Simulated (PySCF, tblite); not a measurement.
# C₄H₁₁F₂GeN: geometry, infrared bands and NMR shifts

What infrared bands and NMR shifts should C₄H₁₁F₂GeN (`C[NH][GeH2][C@@H](F)[C@H](C)F`) show?

The runs use tblite 0.8.0 and PySCF 2.14.0, with density-fitted response routines of our own; the level of theory stands in each step. All values are computed, except where a source is named. Atoms are numbered from 0 throughout.

### 1 The molecule as given

19 atoms, charge 0, multiplicity 1; geometry from: force field or distance geometry start.

Bonds of the start (Å): C0–N1 1.43, N1–Ge2 1.87, Ge2–C3 1.92, C3–F4 1.37, C3–C5 1.51, C5–C6 1.52, C5–F7 1.39, C0–H8 1.11, C0–H9 1.11, C0–H10 1.12, N1–H11 1.06, Ge2–H12 1.54, Ge2–H13 1.54, C3–H14 1.13, C5–H15 1.08, C6–H16 1.10, C6–H17 1.12, C6–H18 1.09.

### 2 Geometry optimisation with GFN2-xTB

Job settings and geometry (Å):

```
{"job": {"kind": "relax", "xc": "GFN2-xTB", "basis": "xTB"}, "charge": 0, "multiplicity": 1}
C      3.334000     0.419500    -0.676200
N      2.318700     0.144100     0.295300
Ge     0.883300    -0.808700    -0.442700
C     -0.692600    -0.081100     0.389200
F     -0.521300     1.271600     0.549600
C     -1.982700    -0.313100    -0.351600
C     -3.059900     0.337600     0.498600
F     -2.303100    -1.666600    -0.380500
H      2.924500     0.525400    -1.706500
H      4.049000    -0.429800    -0.658800
H      3.817900     1.378000    -0.368700
H      1.937500     1.071100     0.632500
H      0.870100    -0.675800    -1.977000
H      1.044400    -2.290600    -0.055400
H     -0.819500    -0.556200     1.402100
H     -1.990100     0.071900    -1.363700
H     -3.502500    -0.396900     1.180200
H     -2.540200     1.097900     1.137700
H     -3.777600     0.910900    -0.096500
```

On the command line:

```console
$ OMP_NUM_THREADS=1 python probes_run.py task.json out
```

One launch serves the whole session: the jobs run in the order shown.

Standard output:

```text
step      E/eV     max force
  0    -774.32028    2.117
  1    -774.53059    0.764
  2    -774.60118    0.611
  3    -774.64896    0.467
  4    -774.68242    0.501
  5    -774.71341    0.381
  6    -774.73826    0.434
  7    -774.75994    0.444
  8    -774.77912    0.378
  9    -774.79610    0.335
 10    -774.81023    0.257
 11    -774.82340    0.291
 12    -774.83655    0.335
 13    -774.84891    0.410
 14    -774.85930    0.328
 15    -774.86739    0.220
 16    -774.87391    0.192
 17    -774.87944    0.175
 18    -774.88410    0.182
 19    -774.88816    0.164
 20    -774.89241    0.182
 21    -774.89747    0.164
 22    -774.90351    0.200
 23    -774.91041    0.205
 24    -774.91764    0.188
 25    -774.92491    0.235
 26    -774.93261    0.212
 27    -774.94039    0.189
 28    -774.94759    0.203
 29    -774.95469    0.203
 30    -774.96212    0.214
 31    -774.97008    0.192
 32    -774.97816    0.188
 33    -774.98540    0.182
 34    -774.99216    0.210
 35    -774.99889    0.184
 36    -775.00403    0.232
 37    -775.00904    0.284
 38    -775.01410    0.164
 39    -775.01947    0.137
 40    -775.02325    0.155
 41    -775.03127    0.184
 42    -775.03840    0.174
 43    -775.04441    0.139
 44    -775.04813    0.141
 45    -775.05068    0.122
 46    -775.05346    0.135
 47    -775.05621    0.129
 48    -775.05874    0.110
 49    -775.06041    0.094
 50    -775.06169    0.081
 51    -775.06287    0.083
 52    -775.06387    0.067
 53    -775.06471    0.069
 54    -775.06544    0.063
 55    -775.06623    0.065
 56    -775.06711    0.078
 57    -775.06799    0.063
 58    -775.06890    0.062
 59    -775.06990    0.064
 60    -775.07089    0.062
 61    -775.07164    0.054
 62    -775.07216    0.059
 63    -775.07261    0.044
 64    -775.07310    0.059
 65    -775.07375    0.068
 66    -775.07462    0.069
 67    -775.07522    0.055
 68    -775.07570    0.058
 69    -775.07628    0.069
 70    -775.07698    0.093
 71    -775.07770    0.091
 72    -775.07842    0.068
 73    -775.07927    0.077
 74    -775.08053    0.101
 75    -775.08226    0.140
 76    -775.08413    0.128
 77    -775.08575    0.085
 78    -775.08704    0.075
 79    -775.08841    0.106
 80    -775.09013    0.127
 81    -775.09181    0.093
 82    -775.09315    0.094
 83    -775.09439    0.102
 84    -775.09597    0.105
 85    -775.09812    0.129
 86    -775.10047    0.146
 87    -775.10312    0.104
 88    -775.10540    0.115
 89    -775.10649    0.141
 90    -775.10766    0.102
 91    -775.10912    0.058
 92    -775.10980    0.060
 93    -775.11054    0.060
 94    -775.11089    0.072
 95    -775.11133    0.039
 96    -775.11160    0.031
 97    -775.11191    0.033
 98    -775.11224    0.037
 99    -775.11262    0.040
100    -775.11297    0.042
101    -775.11328    0.036
102    -775.11357    0.038
103    -775.11395    0.036
104    -775.11443    0.060
105    -775.11490    0.069
106    -775.11526    0.049
107    -775.11548    0.035
108    -775.11565    0.028
109    -775.11588    0.033
110    -775.11617    0.036
111    -775.11653    0.045
112    -775.11691    0.038
113    -775.11724    0.031
114    -775.11750    0.032
115    -775.11776    0.036
116    -775.11805    0.042
117    -775.11834    0.035
118    -775.11856    0.025
119    -775.11868    0.023
120    -775.11876    0.023
121    -775.11884    0.020
122    -775.11890    0.020
123    -775.11897    0.020
124    -775.11904    0.015
125    -775.11910    0.014
126    -775.11913    0.011
127    -775.11915    0.010
128    -775.11916    0.009
```

The steps of the relaxation: (not every step is listed)

```
step  energy from step 0 (eV)  largest force (eV/Å)
   0                   0.0000                2.1166
   1                  -0.2103                0.7641
   2                  -0.2809                0.6107
   3                  -0.3287                0.4671
   4                  -0.3621                0.5013
   5                  -0.3931                0.3811
   6                  -0.4180                0.4336
   7                  -0.4397                0.4445
   8                  -0.4588                0.3782
  19                  -0.5679                0.1642
  30                  -0.6418                0.2136
  41                  -0.7110                0.1842
  52                  -0.7436                0.0666
  63                  -0.7523                0.0437
  74                  -0.7602                0.1011
  85                  -0.7778                0.1294
  96                  -0.7913                0.0309
 107                  -0.7952                0.0348
 118                  -0.7983                0.0250
 123                  -0.7987                0.0201
 124                  -0.7988                0.0153
 125                  -0.7988                0.0140
 126                  -0.7989                0.0110
 127                  -0.7989                0.0101
 128                  -0.7989                0.0090
```

Distances of close pairs at the start and the end, largest changes first:

| bond | before (Å) | after (Å) | change (Å) |
| --- | --- | --- | --- |
| Ge2–C3 | 1.925 | 2.002 | +0.077 |
| N1–Ge2 | 1.874 | 1.813 | -0.061 |
| N1–H11 | 1.058 | 1.012 | -0.046 |
| Ge2–H13 | 1.540 | 1.498 | -0.042 |
| C6–H17 | 1.121 | 1.087 | -0.034 |
| C3–H14 | 1.126 | 1.094 | -0.032 |
| C0–H10 | 1.117 | 1.092 | -0.025 |
| Ge2–H12 | 1.540 | 1.519 | -0.021 |

The end geometry stands in the next job.

### 3 Vibrational analysis with GFN2-xTB

Job settings and geometry (Å):

```
{"job": {"kind": "ir", "xc": "GFN2-xTB", "basis": "xTB"}, "charge": 0, "multiplicity": 1}
C      3.592086     0.061221    -0.459609
N      2.235773     0.400710    -0.065226
Ge     0.773372    -0.456562    -0.709096
C     -0.741166     0.362904     0.312352
F     -0.670395     1.744334     0.202064
C     -2.070486    -0.104277    -0.255410
C     -3.223005    -0.073574     0.728281
F     -1.865848    -1.411819    -0.694607
H      3.886711     0.497910    -1.419537
H      3.667789    -1.022179    -0.542642
H      4.294026     0.400989     0.304100
H      2.134977     1.401238     0.044285
H      0.492101    -0.319998    -2.195476
H      0.962109    -1.904196    -0.373394
H     -0.674725     0.148152     1.383308
H     -2.296292     0.477090    -1.157154
H     -3.001127    -0.712409     1.580301
H     -3.370974     0.946307     1.072741
H     -4.134732    -0.426590     0.252420
```

Standard output:

```text
mode    cm-1     km/mol
  1      37.7      2.02
  2      57.6      2.06
  3      73.5      0.37
  4      89.6      1.87
  5     149.6      5.73
  6     174.3      5.94
  7     203.8      0.23
  8     206.1      4.08
  9     247.4      3.92
 10     283.0     13.66
 11     327.6     11.96
 12     415.6     29.86
 13     443.7     65.89
 14     504.7      8.75
 15     513.9    120.48
 16     578.3     20.19
 17     619.3    184.09
 18     668.6     12.89
 19     694.4    141.98
 20     826.3    151.74
 21     885.9     33.80
 22     948.8     19.42
 23    1022.5     57.14
 24    1054.7     43.87
 25    1061.3     34.15
 26    1079.6     35.81
 27    1100.1     38.35
 28    1118.7     41.91
 29    1138.9     16.79
 30    1186.2      3.27
 31    1246.5     19.56
 32    1282.6      6.06
 33    1319.0      7.38
 34    1328.2     40.29
 35    1396.2     13.52
 36    1421.1      3.84
 37    1470.0      3.99
 38    1484.2      5.55
 39    1488.0      4.33
 40    1501.2      2.54
 41    1847.9    385.63
 42    2022.3    354.44
 43    2912.6     65.99
 44    2920.7      7.19
 45    2929.2     62.41
 46    2975.2     57.09
 47    3006.9     29.43
 48    3041.2     20.56
 49    3044.2     15.48
 50    3053.1     11.28
 51    3397.7      3.98
```

The strongest bands and the atoms that carry them (share of the mass-weighted mode):

```
cm⁻¹  km/mol                                  atoms
 444    65.9                     H13 32 %, H12 31 %
 514   120.5                      H11 42 %, N1 37 %
 619   184.1  H11 29 %, N1 22 %, H12 15 %, Ge2 14 %
 694   142.0  H13 38 %, H12 30 %, H11 11 %, N1 11 %
 826   151.7                     H13 54 %, H12 42 %
1848   385.6                               H12 97 %
2022   354.4                               H13 97 %
2913    66.0                                H8 89 %
```

### 4 Shielding tensors: PBE0/pcSseg-1

Same as in step 3 but for these lines:

```diff
@@ -1,2 +1,2 @@
-{"job": {"kind": "ir", "xc": "GFN2-xTB", "basis": "xTB"}, "charge": 0, "multiplicity": 1}
+{"job": {"kind": "nmr", "xc": "PBE0", "basis": "pcSseg-1"}, "charge": 0, "multiplicity": 1}
 C      3.592086     0.061221    -0.459609
```

Level: GIAO PBE0/pcSseg-1 NMR shielding, non-relativistic, gas phase.

Standard output:

```text
coarse grid: 71048 points
cycle   1  E = -2489.3794999283  dE =  3.317e-02  |g| = 1.083e+00  |ddm| = 3.799e+00
cycle   2  E = -2489.2710375197  dE =  1.085e-01  |g| = 1.322e+00  |ddm| = 1.359e+00
cycle   3  E = -2489.4985474418  dE = -2.275e-01  |g| = 1.757e-01  |ddm| = 9.166e-01
cycle   4  E = -2489.5036591750  dE = -5.112e-03  |g| = 6.236e-02  |ddm| = 1.470e-01
cycle   5  E = -2489.5042353347  dE = -5.762e-04  |g| = 7.583e-03  |ddm| = 4.673e-02
cycle   6  E = -2489.5042456249  dE = -1.029e-05  |g| = 2.450e-03  |ddm| = 8.971e-03
cycle   7  E = -2489.5042466585  dE = -1.034e-06  |g| = 8.808e-04  |ddm| = 2.291e-03
final grid: 151168 points
cycle   8  E = -2489.5042590106  dE =  1.333e-07  |g| = 1.358e-03  |ddm| = 2.210e-03
cycle   9  E = -2489.5042585589  dE =  4.517e-07  |g| = 2.085e-03  |ddm| = 2.433e-03
cycle  10  E = -2489.5042593501  dE = -7.912e-07  |g| = 6.479e-05  |ddm| = 1.481e-03
cycle  11  E = -2489.5042593510  dE = -9.368e-10  |g| = 1.568e-05  |ddm| = 7.007e-05
converged SCF energy = -2489.5042593510

GIAO shielding tensors (ppm)
atom      isotropic    diamagn.    paramagn.     s11        s22        s33       span
  0 C      151.495     239.430     -87.935    126.807    140.383    187.296     60.489
  1 N      261.126     327.128     -66.002    226.186    253.409    303.782     77.596
  2 Ge    1413.820    2757.795   -1343.975   1309.239   1371.227   1560.995    251.756
  3 C       86.510     250.383    -163.872     47.594     82.538    129.398     81.804
  4 F      427.848     476.682     -48.835    393.158    401.713    488.672     95.513
  5 C       91.802     245.526    -153.724     57.695     74.518    143.194     85.499
  6 C      164.060     247.434     -83.374    150.707    155.891    185.582     34.875
  7 F      378.229     477.851     -99.622    312.715    393.714    428.259    115.544
  8 H       28.784      26.441       2.343     23.226     26.516     36.610     13.384
  9 H       29.175      27.783       1.392     24.620     27.190     35.715     11.096
 10 H       28.620      26.402       2.218     23.110     26.235     36.515     13.405
 11 H       31.988      36.235      -4.246     20.400     32.801     42.764     22.365
 12 H       26.607      30.642      -4.035     19.609     22.674     37.538     17.929
 13 H       27.174      31.233      -4.059     20.266     23.341     37.916     17.650
 14 H       26.763      33.926      -7.163     24.469     26.429     29.392      4.923
 15 H       26.705      31.353      -4.649     25.081     26.691     28.342      3.261
 16 H       30.376      29.348       1.029     26.671     28.947     35.511      8.840
 17 H       30.161      28.446       1.715     25.966     28.695     35.821      9.855
 18 H       29.879      26.501       3.378     25.517     27.329     36.792     11.275
```

It took 73 s on 1 thread of Arm Neoverse V1, shared host; peak memory 0.88 GiB.

The references, computed at this level on geometries of the same kind, shield at (ppm): 1H TMS 31.72, 13C TMS 186.9, 19F CFCl3 170.9, 15N NH3 267.7, 73Ge GeMe4 1331. Their shielding less the atom's gives the shift. The references are single molecules in the gas phase, so shifts against H2O, NH3, PH3, H3PO4 or CFCl3 are not on the usual liquid scales and can be off by tens of ppm. Atoms listed in one row are averaged.

```
        atoms                               environment  σ (ppm)  δ (ppm)
           C3                 sp3 CH bonded to F and Ge     86.5    100.4
           C5                        sp3 CH bonded to F     91.8     95.1
           C0                 methyl carbon bonded to N    151.5     35.4
           C6                             methyl carbon    164.1     22.9
          H12    hydrogen on a germanium bonded to C, N    26.61     5.11
          H15         hydrogen on an sp3 CH bonded to F    26.70     5.01
          H14  hydrogen on an sp3 CH bonded to F and Ge    26.76     4.95
          H13    hydrogen on a germanium bonded to C, N    27.17     4.54
  H8, H9, H10   hydrogen on a methyl carbon bonded to N    28.86     2.86
H16, H17, H18               hydrogen on a methyl carbon    30.14     1.58
          H11    hydrogen on a nitrogen bonded to C, Ge    31.99    -0.27
           N1               nitrogen bonded to C, Ge, H    261.1      6.6
          Ge2             germanium bonded to C, N, 2 H     1414      -83
           F7                 fluorine on an sp3 carbon    378.2   -207.3
           F4                 fluorine on an sp3 carbon    427.8   -256.9
```

Charges from the same density, by scheme (e):

```csv
atoms,Mulliken,IAO,Hirshfeld,ESP fit
C0,-0.08,-0.30,-0.07,-0.16
N1,-0.76,-0.65,-0.26,-0.66
Ge2,0.66,0.75,0.35,0.49
C3,-0.10,-0.07,-0.02,-0.25
F4,-0.34,-0.33,-0.12,-0.20
C5,0.14,0.17,0.06,0.58
C6,-0.24,-0.44,-0.12,-0.50
F7,-0.34,-0.33,-0.10,-0.33
```

Mayer bond orders: C0–N1 0.97, N1–Ge2 0.91, Ge2–C3 0.84, C3–F4 0.82, C3–C5 0.94, C5–C6 1.05, C5–F7 0.84.

The fields below are evaluated on a grid from the run's orbitals.

Frontier orbitals at PBE0/pcSseg-1, with the share of their density that lies nearest to each atom:

```
orbital  energy (eV)                               lies on
   HOMO        -6.46  N1 63 %; H8, H11, H12 about 8 % each
   LUMO         0.95            Ge2 11 %; H11 11 %; C3 9 %
```

ELF in a plane through or near 8 of the atoms.

Ten even steps from ' ' (0.00) to '@' (1.00):
```
                                                        
                                                        
                                                        
                                                        
                                        ----            
        ==++    ..==--      ..        --@@@@++          
      ::@@@@++  --##**::    ....      ##@@@@%%..        
      --@@@@%%::++%%##--    --++==..  **@@@@##..        
      ::%%@@%%++**--**==..==++..++==::++##%%==..        
        --**--::%%--##++::**##..######**====##++..      
        ..========++++::++..%%++##++##%%==@@@@@@++      
        ..==%%##......==**::==..::++====++@@@@@@++      
          ==%%##    ::::--......**##**..  ##@@@@..      
          ::**==    --==----  --%%..%%==  ..**--        
            ..      --====::  --%%%%%%++                
                    ..::::    ..==**++--                
                                ......                  
                                                        
                                                        
                                                        
```
The map spans 13.6 Å across and 8.4 Å up, centred on the molecule. Atoms in the plane (x, y in Å): C0 (-3.6, 0.1), N1 (-2.2, 0.5), Ge2 (-0.8, -0.7), C3 (0.8, 0.5), C6 (3.3, 0.2), F7 (1.8, -1.6), H17 (3.5, 1.2), H18 (4.1, -0.4).

On the surface of density 0.002 e/bohr³ the electrostatic potential runs from -1.12 V near N1 to 1.06 V near H11.

### 5 Results

| quantity | value |
| --- | --- |
| strongest single infrared mode (GFN2-xTB) | 1848 cm⁻¹, 386 km/mol |
| zero-point energy (GFN2-xTB) | 89.8 kcal/mol |
| 13C shifts against TMS (PBE0/pcSseg-1) | 100.4, 95.1, 35.4, 22.9 ppm |
| 1H shifts against TMS (PBE0/pcSseg-1, means over atoms taken as alike) | 5.11, 5.01, 4.95, 4.54, 2.86, 1.58, -0.27 ppm |
| 15N shifts against NH3 (PBE0/pcSseg-1) | 6.6 ppm |
| 73Ge shifts against GeMe4 (PBE0/pcSseg-1) | -83 ppm |
| 19F shifts against CFCl3 (PBE0/pcSseg-1) | -207.3, -256.9 ppm |
| surface potential, least and greatest | -1.12 V and 1.06 V |

**Reading.** The optimisation took 128 steps and gained 0.799 eV; among the close pairs (by a distance rule), Ge2–C3 changed most, from 1.925 to 2.002 Å. No mode is imaginary among the 51: a minimum at this level. The strongest single mode, at 1848 cm⁻¹, moves mainly H12. GFN2-xTB is a fitted tight-binding method: band positions and strengths are rough. Its intensities can rank the bands wrongly. The most deshielded carbon is C3 (sp3 CH bonded to F and Ge), at 100.4 ppm: deshielded by the electronegative neighbour. At PBE0/pcSseg-1: Shielding is most anisotropic at Ge2 (span 252 ppm, paramagnetic term -1344 ppm). Spin-orbit coupling is left out, which matters for shieldings and couplings at and beside the heavy atoms.
